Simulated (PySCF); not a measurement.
**CH₈OSSi₂: core binding energies at several levels of theory**

Aim: compute the core binding energies of CH₈OSSi₂ (`CS[SiH2]O[SiH3]`) at several levels, and see how far they spread and what each costs.

Computed with PySCF 2.14.0, with density-fitted response routines of our own, on a single molecule in the gas phase. Atoms count from 0, in the outputs and in this text.

## Step 1: The molecule as given

13 atoms, charge 0, multiplicity 1; geometry from: PBE0-D3(BJ)/def2-SVP.

Bonds of the start (Å): C0–S1 1.82, S1–Si2 2.13, Si2–O3 1.66, O3–Si4 1.67, C0–H5 1.10, C0–H6 1.10, C0–H7 1.10, Si2–H8 1.49, Si2–H9 1.49, Si4–H10 1.49, Si4–H11 1.49, Si4–H12 1.49.

## Step 2: Core holes by ΔSCF: SCAN, X2C

The job: settings as JSON, then the geometry in Å.

```
{"job": {"kind": "xps"}, "charge": 0, "multiplicity": 1}
C     -2.089943    -0.614380     0.389734
S     -1.119680    -1.083852    -1.081936
Si     0.030234     0.688817    -1.369551
O      1.147753     0.891065    -0.158856
Si     2.061002    -0.099262     0.820282
H     -1.440080    -0.414667     1.252590
H     -2.721265     0.261969     0.186210
H     -2.737232    -1.469216     0.626032
H      0.700427     0.495899    -2.685479
H     -0.842618     1.894613    -1.358814
H      1.187222    -0.782118     1.821236
H      2.780810    -1.129831     0.014360
H      3.048091     0.758305     1.532566
```

Method: delta-SCF UKS SCAN, pcX-2 on the ionised atom, pcseg-1 elsewhere, spin-free X2C.

Started as:

```console
$ OMP_NUM_THREADS=1 python probes_run.py task.json out
```

One launch serves the whole session: the jobs run in the order shown.

What it wrote:

```text
ground state, core basis on atom 0 (C), 153 functions
  cycle   1  E = -1097.35766407  |g| = 7.43e-01
  cycle   2  E = -1097.00346989  |g| = 1.52e+00
  cycle   3  E = -1097.46234094  |g| = 1.63e-01
  cycle   4  E = -1097.46817827  |g| = 6.87e-02
  cycle   5  E = -1097.46961975  |g| = 1.64e-02
  cycle   6  E = -1097.46970786  |g| = 3.41e-03
  cycle   7  E = -1097.46971105  |g| = 2.00e-03
  cycle   8  E = -1097.46971117  |g| = 3.51e-04
  E(ground) = -1097.55245870 Eh
hole in C 1s of atom 0
  cycle   1  E = -1086.18379343  |g| = 1.50e+00
  cycle   2  E = -1084.76503924  |g| = 2.11e+00
  cycle   3  E = -1086.60371470  |g| = 5.17e-01
  cycle   4  E = -1086.68194271  |g| = 4.00e-01
  cycle   5  E = -1086.74880448  |g| = 1.37e-01
  cycle   6  E = -1086.75581453  |g| = 4.10e-02
  cycle   7  E = -1086.75666008  |g| = 8.41e-03
  cycle   8  E = -1086.75671420  |g| = 3.67e-03
  cycle   9  E = -1086.75672573  |g| = 1.58e-03
  cycle  10  E = -1086.75672966  |g| = 7.98e-04
  cycle  11  E = -1086.75672894  |g| = 3.10e-04
  E(ion) = -1086.83978255 Eh   <S^2> = 0.7747   hole on atom = 1.000   binding energy = 291.507 eV
ground state, core basis on atom 1 (S), 164 functions
  cycle   1  E = -1097.61755470  |g| = 4.05e-01
  cycle   2  E = -1097.61730318  |g| = 4.87e-02
  cycle   3  E = -1097.61640749  |g| = 7.47e-02
  cycle   4  E = -1097.61795574  |g| = 8.03e-03
  cycle   5  E = -1097.61796454  |g| = 5.87e-03
  cycle   6  E = -1097.61796669  |g| = 5.46e-04
  cycle   7  E = -1097.61796844  |g| = 1.44e-04
  E(ground) = -1097.68660124 Eh
hole in S 1s of atom 1
  cycle   1  E = -1005.38400753  |g| = 5.08e+00
  cycle   2  E = -1003.89093433  |g| = 2.57e+00
  cycle   3  E = -992.05072277  |g| = 2.97e+00
  cycle   4  E = -1006.54754173  |g| = 2.97e-01
  cycle   5  E = -1006.57828287  |g| = 2.29e-01
  cycle   6  E = -1006.60487499  |g| = 8.74e-02
  cycle   7  E = -1006.60753299  |g| = 3.52e-02
  cycle   8  E = -1006.60804476  |g| = 7.88e-03
  cycle   9  E = -1006.60807021  |g| = 3.01e-03
  cycle  10  E = -1006.60807369  |g| = 1.07e-03
  cycle  11  E = -1006.60807512  |g| = 3.33e-04
  E(ion) = -1006.66785563 Eh   <S^2> = 0.7516   hole on atom = 1.000   binding energy = 2476.746 eV
hole in S 2p of atom 1
  cycle   1  E = -1090.94302285  |g| = 1.53e+00
  cycle   2  E = -1089.45987814  |g| = 1.81e+00
  cycle   3  E = -1091.09801609  |g| = 6.95e-01
  cycle   4  E = -1091.36333725  |g| = 2.52e-01
  cycle   5  E = -1091.38157103  |g| = 1.60e-01
  cycle   6  E = -1091.39165278  |g| = 3.56e-02
  cycle   7  E = -1091.39216101  |g| = 1.59e-02
  cycle   8  E = -1091.39229601  |g| = 2.91e-03
  cycle   9  E = -1091.39230133  |g| = 1.27e-03
  cycle  10  E = -1091.39230205  |g| = 7.10e-04
  cycle  11  E = -1091.39230281  |g| = 3.05e-04
  E(ion) = -1091.46755181 Eh   <S^2> = 0.7534   hole on atom = 1.001   binding energy = 169.229 eV
  2p3/2 = 168.964 eV   2p1/2 = 170.209 eV
ground state, core basis on atom 2 (Si), 164 functions
  cycle   1  E = -1097.57149783  |g| = 2.90e-01
  cycle   2  E = -1097.57145652  |g| = 5.19e-02
  cycle   3  E = -1097.57118658  |g| = 5.24e-02
  cycle   4  E = -1097.57186040  |g| = 1.33e-02
  cycle   5  E = -1097.57189787  |g| = 2.49e-03
  cycle   6  E = -1097.57190235  |g| = 5.95e-04
  cycle   7  E = -1097.57190437  |g| = 1.08e-04
  E(ground) = -1097.61314413 Eh
hole in Si 1s of atom 2
  cycle   1  E = -1028.60539043  |g| = 4.35e+00
  cycle   2  E = -1028.04165076  |g| = 2.40e+00
  cycle   3  E = -1028.74716792  |g| = 1.13e+00
  cycle   4  E = -1029.56246381  |g| = 4.02e-01
  cycle   5  E = -1029.63218663  |g| = 2.68e-01
  cycle   6  E = -1029.66089737  |g| = 1.04e-01
  cycle   7  E = -1029.66505003  |g| = 2.29e-02
  cycle   8  E = -1029.66536913  |g| = 5.50e-03
  cycle   9  E = -1029.66538400  |g| = 1.56e-03
  cycle  10  E = -1029.66538514  |g| = 5.21e-04
  cycle  11  E = -1029.66538659  |g| = 2.92e-04
  E(ion) = -1029.71524081 Eh   <S^2> = 0.7523   hole on atom = 1.000   binding energy = 1847.596 eV
hole in Si 2p of atom 2
  cycle   1  E = -1093.27060991  |g| = 1.24e+00
  cycle   2  E = -1092.73036514  |g| = 1.39e+00
  cycle   3  E = -1093.44112658  |g| = 4.68e-01
  cycle   4  E = -1093.58680817  |g| = 1.40e-01
  cycle   5  E = -1093.59494968  |g| = 9.61e-02
  cycle   6  E = -1093.59865128  |g| = 3.03e-02
  cycle   7  E = -1093.59904090  |g| = 5.51e-03
  cycle   8  E = -1093.59905891  |g| = 1.73e-03
  cycle   9  E = -1093.59905863  |g| = 4.05e-04
  E(ion) = -1093.65181243 Eh   <S^2> = 0.7520   hole on atom = 1.003   binding energy = 107.793 eV
  2p3/2 = 107.616 eV   2p1/2 = 108.242 eV
ground state, core basis on atom 3 (O), 153 functions
  cycle   1  E = -1097.50434584  |g| = 1.11e-01
  cycle   2  E = -1097.50187685  |g| = 1.32e-01
  cycle   3  E = -1097.50462873  |g| = 5.42e-02
  cycle   4  E = -1097.50514641  |g| = 4.91e-03
  cycle   5  E = -1097.50515307  |g| = 1.03e-03
  cycle   6  E = -1097.50515294  |g| = 2.45e-04
  E(ground) = -1097.58560893 Eh
hole in O 1s of atom 3
  cycle   1  E = -1076.89690432  |g| = 2.23e+00
  cycle   2  E = -1076.07649590  |g| = 2.34e+00
  cycle   3  E = -1077.57747045  |g| = 5.49e-01
  cycle   4  E = -1077.60751387  |g| = 4.22e-01
  cycle   5  E = -1077.73343853  |g| = 7.60e-02
  cycle   6  E = -1077.73671775  |g| = 1.25e-02
  cycle   7  E = -1077.73680441  |g| = 4.65e-03
  cycle   8  E = -1077.73681841  |g| = 1.52e-03
  cycle   9  E = -1077.73682030  |g| = 8.07e-04
  cycle  10  E = -1077.73682141  |g| = 1.64e-04
  E(ion) = -1077.81803744 Eh   <S^2> = 0.7622   hole on atom = 1.000   binding energy = 537.903 eV
ground state, core basis on atom 4 (Si), 164 functions
  cycle   1  E = -1097.56702518  |g| = 3.08e-01
  cycle   2  E = -1097.56154141  |g| = 2.06e-01
  cycle   3  E = -1097.56196093  |g| = 1.93e-01
  cycle   4  E = -1097.56916192  |g| = 1.71e-02
  cycle   5  E = -1097.56921759  |g| = 3.42e-03
  cycle   6  E = -1097.56921907  |g| = 8.34e-04
  cycle   7  E = -1097.56921896  |g| = 2.17e-04
  E(ground) = -1097.61109271 Eh
hole in Si 1s of atom 4
  cycle   1  E = -1028.61654113  |g| = 4.35e+00
  cycle   2  E = -1027.44983983  |g| = 2.39e+00
  cycle   3  E = -1024.87588393  |g| = 2.24e+00
  cycle   4  E = -1029.49273785  |g| = 6.06e-01
  cycle   5  E = -1029.55881415  |g| = 5.07e-01
  cycle   6  E = -1029.65843869  |g| = 1.17e-01
  cycle   7  E = -1029.66557109  |g| = 3.64e-02
  cycle   8  E = -1029.66611041  |g| = 1.59e-02
  cycle   9  E = -1029.66625580  |g| = 5.18e-03
  cycle  10  E = -1029.66627007  |g| = 1.17e-03
  cycle  11  E = -1029.66626987  |g| = 4.48e-04
  E(ion) = -1029.71620395 Eh   <S^2> = 0.7523   hole on atom = 1.000   binding energy = 1847.514 eV
hole in Si 2p of atom 4
  cycle   1  E = -1093.27792028  |g| = 1.23e+00
  cycle   2  E = -1091.94366190  |g| = 1.48e+00
  cycle   3  E = -1093.27256527  |g| = 6.75e-01
  cycle   4  E = -1093.56797884  |g| = 2.03e-01
  cycle   5  E = -1093.57838493  |g| = 1.97e-01
  cycle   6  E = -1093.59403070  |g| = 3.44e-02
  cycle   7  E = -1093.59459959  |g| = 1.28e-02
  cycle   8  E = -1093.59469657  |g| = 4.48e-03
  cycle   9  E = -1093.59470585  |g| = 1.10e-03
  cycle  10  E = -1093.59470668  |g| = 4.51e-04
  E(ion) = -1093.64787342 Eh   <S^2> = 0.7516   hole on atom = 1.003   binding energy = 107.845 eV
  2p3/2 = 107.594 eV   2p1/2 = 108.220 eV
```

Wall time 56 s (1 thread of Arm Neoverse V2, shared host); peak memory 0.62 GiB.

Binding energies by hole, beside the orbital energy of the ground state; the difference holds orbital relaxation and, for a density functional, its self-interaction error:

```
       hole  stands for                  environment  ΔSCF (eV; 2p as the shell's mean)  −ε (eV)   ⟨S²⟩
  C1s on C0          C0    methyl carbon bonded to S                             291.51    274.8  0.775
  S1s on S1          S1       sulfur bonded to C, Si                            2476.75   2414.8  0.752
  S2p on S1          S1       sulfur bonded to C, Si                             169.38    157.9  0.753
Si1s on Si2         Si2  silicon bonded to O, S, 2 H                            1847.60   1794.5  0.752
Si2p on Si2         Si2  silicon bonded to O, S, 2 H                             107.82     97.2  0.752
  O1s on O3          O3        oxygen bonded to 2 Si                             537.90    516.8  0.762
Si1s on Si4         Si4     silicon bonded to O, 3 H                            1847.51   1794.1  0.752
Si2p on Si4         Si4     silicon bonded to O, 3 H                             107.80     96.8  0.752
```

With the spin-orbit splitting: S1 2p3/2 168.96, 2p1/2 170.21 eV; Si2 2p3/2 107.62, 2p1/2 108.24 eV; Si4 2p3/2 107.59, 2p1/2 108.22 eV. The table gives each 2p level as the mean over the whole 2p shell (two parts 2p3/2, one part 2p1/2), which differs a little from the single hole in the log.

## Step 3: Core holes by ΔSCF: B3LYP, X2C

Settings changed since step 2:

```diff
@@ -1,2 +1,2 @@
-{"job": {"kind": "xps"}, "charge": 0, "multiplicity": 1}
+{"job": {"kind": "xps", "xc": "B3LYP"}, "charge": 0, "multiplicity": 1}
 C     -2.089943    -0.614380     0.389734
```

With the program's defaults for keys left out, this is: delta-SCF UKS B3LYP, pcX-2 on the ionised atom, pcseg-1 elsewhere, spin-free X2C.

What it wrote:

```text
ground state, core basis on atom 0 (C), 153 functions
  cycle   1  E = -1097.46797530  |g| = 7.45e-01
  cycle   2  E = -1097.20509260  |g| = 1.38e+00
  cycle   3  E = -1097.57300051  |g| = 1.14e-01
  cycle   4  E = -1097.57605912  |g| = 4.77e-02
  cycle   5  E = -1097.57677258  |g| = 9.42e-03
  cycle   6  E = -1097.57680138  |g| = 2.15e-03
  cycle   7  E = -1097.57680148  |g| = 7.86e-04
  cycle   8  E = -1097.57680339  |g| = 1.05e-04
  E(ground) = -1097.57643894 Eh
hole in C 1s of atom 0
  cycle   1  E = -1086.29824588  |g| = 1.51e+00
  cycle   2  E = -1085.58356983  |g| = 1.85e+00
  cycle   3  E = -1086.81911862  |g| = 3.06e-01
  cycle   4  E = -1086.85832936  |g| = 9.32e-02
  cycle   5  E = -1086.86279910  |g| = 3.20e-02
  cycle   6  E = -1086.86316621  |g| = 1.33e-02
  cycle   7  E = -1086.86324258  |g| = 2.21e-03
  cycle   8  E = -1086.86324734  |g| = 1.02e-03
  cycle   9  E = -1086.86324951  |g| = 3.36e-04
  E(ion) = -1086.86288638 Eh   <S^2> = 0.7621   hole on atom = 1.000   binding energy = 291.531 eV
ground state, core basis on atom 1 (S), 164 functions
  cycle   1  E = -1097.71231156  |g| = 2.23e-01
  cycle   2  E = -1097.71242924  |g| = 3.66e-02
  cycle   3  E = -1097.71245620  |g| = 2.21e-02
  cycle   4  E = -1097.71253509  |g| = 5.24e-03
  cycle   5  E = -1097.71254156  |g| = 1.69e-03
  cycle   6  E = -1097.71254384  |g| = 2.20e-04
  E(ground) = -1097.71203181 Eh
hole in S 1s of atom 1
  cycle   1  E = -1005.56120774  |g| = 5.14e+00
  cycle   2  E = -1005.83110536  |g| = 2.21e+00
  cycle   3  E = -1006.36592852  |g| = 9.12e-01
  cycle   4  E = -1006.70945675  |g| = 3.77e-01
  cycle   5  E = -1006.75820907  |g| = 1.90e-01
  cycle   6  E = -1006.77214028  |g| = 2.45e-02
  cycle   7  E = -1006.77234814  |g| = 1.37e-02
  cycle   8  E = -1006.77244114  |g| = 1.67e-03
  cycle   9  E = -1006.77244272  |g| = 3.85e-04
  E(ion) = -1006.77200796 Eh   <S^2> = 0.7515   hole on atom = 1.000   binding energy = 2474.604 eV
hole in S 2p of atom 1
  cycle   1  E = -1091.06688176  |g| = 1.52e+00
  cycle   2  E = -1091.01205933  |g| = 1.25e+00
  cycle   3  E = -1091.46908336  |g| = 2.62e-01
  cycle   4  E = -1091.49218948  |g| = 1.72e-01
  cycle   5  E = -1091.50278578  |g| = 4.69e-02
  cycle   6  E = -1091.50374331  |g| = 1.03e-02
  cycle   7  E = -1091.50379780  |g| = 1.13e-03
  cycle   8  E = -1091.50379803  |g| = 4.53e-04
  E(ion) = -1091.50338350 Eh   <S^2> = 0.7519   hole on atom = 1.001   binding energy = 168.946 eV
  2p3/2 = 168.637 eV   2p1/2 = 169.866 eV
ground state, core basis on atom 2 (Si), 164 functions
  cycle   1  E = -1097.65106588  |g| = 1.68e-01
  cycle   2  E = -1097.65117892  |g| = 4.49e-02
  cycle   3  E = -1097.65126411  |g| = 2.75e-02
  cycle   4  E = -1097.65141381  |g| = 6.75e-03
  cycle   5  E = -1097.65142984  |g| = 8.31e-04
  cycle   6  E = -1097.65142837  |g| = 1.27e-04
  E(ground) = -1097.65097951 Eh
hole in Si 1s of atom 2
  cycle   1  E = -1028.72346655  |g| = 4.39e+00
  cycle   2  E = -1028.62138734  |g| = 2.22e+00
  cycle   3  E = -1029.27005792  |g| = 9.02e-01
  cycle   4  E = -1029.73260546  |g| = 3.22e-01
  cycle   5  E = -1029.79725018  |g| = 1.02e-01
  cycle   6  E = -1029.80137646  |g| = 6.03e-02
  cycle   7  E = -1029.80272817  |g| = 1.26e-02
  cycle   8  E = -1029.80280553  |g| = 2.26e-03
  cycle   9  E = -1029.80280916  |g| = 5.70e-04
  cycle  10  E = -1029.80280798  |g| = 2.81e-04
  E(ion) = -1029.80235700 Eh   <S^2> = 0.7518   hole on atom = 1.000   binding energy = 1846.255 eV
hole in Si 2p of atom 2
  cycle   1  E = -1093.35793217  |g| = 1.23e+00
  cycle   2  E = -1093.11732529  |g| = 1.20e+00
  cycle   3  E = -1093.61387531  |g| = 3.34e-01
  cycle   4  E = -1093.68594213  |g| = 8.40e-02
  cycle   5  E = -1093.69007089  |g| = 3.45e-02
  cycle   6  E = -1093.69061237  |g| = 1.45e-02
  cycle   7  E = -1093.69069410  |g| = 2.01e-03
  cycle   8  E = -1093.69069601  |g| = 6.07e-04
  cycle   9  E = -1093.69069739  |g| = 2.61e-04
  E(ion) = -1093.69026315 Eh   <S^2> = 0.7522   hole on atom = 1.002   binding energy = 107.777 eV
  2p3/2 = 107.604 eV   2p1/2 = 108.225 eV
ground state, core basis on atom 3 (O), 153 functions
  cycle   1  E = -1097.61015089  |g| = 7.28e-02
  cycle   2  E = -1097.60967394  |g| = 6.45e-02
  cycle   3  E = -1097.61021418  |g| = 3.71e-02
  cycle   4  E = -1097.61044951  |g| = 3.59e-03
  cycle   5  E = -1097.61045201  |g| = 6.17e-04
  cycle   6  E = -1097.61045149  |g| = 1.02e-04
  E(ground) = -1097.61023416 Eh
hole in O 1s of atom 3
  cycle   1  E = -1077.01893944  |g| = 2.24e+00
  cycle   2  E = -1076.50599691  |g| = 2.24e+00
  cycle   3  E = -1077.78805837  |g| = 3.80e-01
  cycle   4  E = -1077.81939992  |g| = 2.19e-01
  cycle   5  E = -1077.85257518  |g| = 3.72e-02
  cycle   6  E = -1077.85333651  |g| = 4.12e-03
  cycle   7  E = -1077.85334488  |g| = 1.53e-03
  cycle   8  E = -1077.85334579  |g| = 5.24e-04
  cycle   9  E = -1077.85334702  |g| = 2.49e-04
  E(ion) = -1077.85352098 Eh   <S^2> = 0.7569   hole on atom = 1.000   binding energy = 537.608 eV
ground state, core basis on atom 4 (Si), 164 functions
  cycle   1  E = -1097.64849225  |g| = 1.81e-01
  cycle   2  E = -1097.64689143  |g| = 1.26e-01
  cycle   3  E = -1097.64809517  |g| = 8.97e-02
  cycle   4  E = -1097.64957534  |g| = 1.10e-02
  cycle   5  E = -1097.64959502  |g| = 1.07e-03
  cycle   6  E = -1097.64959530  |g| = 2.46e-04
  E(ground) = -1097.64954558 Eh
hole in Si 1s of atom 4
  cycle   1  E = -1028.73612646  |g| = 4.39e+00
  cycle   2  E = -1027.79341085  |g| = 2.32e+00
  cycle   3  E = -1026.44512625  |g| = 1.98e+00
  cycle   4  E = -1029.69819180  |g| = 4.78e-01
  cycle   5  E = -1029.73330121  |g| = 4.12e-01
  cycle   6  E = -1029.79929902  |g| = 8.33e-02
  cycle   7  E = -1029.80282762  |g| = 2.16e-02
  cycle   8  E = -1029.80304024  |g| = 8.25e-03
  cycle   9  E = -1029.80308014  |g| = 2.17e-03
  cycle  10  E = -1029.80308131  |g| = 4.78e-04
  E(ion) = -1029.80301691 Eh   <S^2> = 0.7517   hole on atom = 1.000   binding energy = 1846.198 eV
hole in Si 2p of atom 4
  cycle   1  E = -1093.36705909  |g| = 1.22e+00
  cycle   2  E = -1092.43219663  |g| = 1.41e+00
  cycle   3  E = -1093.49166729  |g| = 5.20e-01
  cycle   4  E = -1093.67566997  |g| = 1.39e-01
  cycle   5  E = -1093.67900252  |g| = 1.40e-01
  cycle   6  E = -1093.68646386  |g| = 2.43e-02
  cycle   7  E = -1093.68675749  |g| = 5.79e-03
  cycle   8  E = -1093.68677962  |g| = 1.86e-03
  cycle   9  E = -1093.68677916  |g| = 4.60e-04
  E(ion) = -1093.68674485 Eh   <S^2> = 0.7518   hole on atom = 1.002   binding energy = 107.833 eV
  2p3/2 = 107.588 eV   2p1/2 = 108.208 eV
```

Run time: 70 s. Hardware: 1 thread of Arm Neoverse V2, shared host; peak memory 0.71 GiB.

Binding energies by hole, beside the orbital energy of the ground state; the difference holds orbital relaxation and, for a density functional, its self-interaction error:

```
       hole  stands for                  environment  ΔSCF (eV; 2p as the shell's mean)  −ε (eV)   ⟨S²⟩
  C1s on C0          C0    methyl carbon bonded to S                             291.53    278.0  0.762
  S1s on S1          S1       sulfur bonded to C, Si                            2474.60   2425.0  0.752
  S2p on S1          S1       sulfur bonded to C, Si                             169.05    160.2  0.752
Si1s on Si2         Si2  silicon bonded to O, S, 2 H                            1846.26   1804.0  0.752
Si2p on Si2         Si2  silicon bonded to O, S, 2 H                             107.81     99.8  0.752
  O1s on O3          O3        oxygen bonded to 2 Si                             537.61    520.9  0.757
Si1s on Si4         Si4     silicon bonded to O, 3 H                            1846.20   1803.6  0.752
Si2p on Si4         Si4     silicon bonded to O, 3 H                             107.79     99.4  0.752
```

With the spin-orbit splitting: S1 2p3/2 168.64, 2p1/2 169.87 eV; Si2 2p3/2 107.60, 2p1/2 108.23 eV; Si4 2p3/2 107.59, 2p1/2 108.21 eV. The table gives each 2p level as the mean over the whole 2p shell (two parts 2p3/2, one part 2p1/2), which differs a little from the single hole in the log.

(Continued in part 2 of 4.)
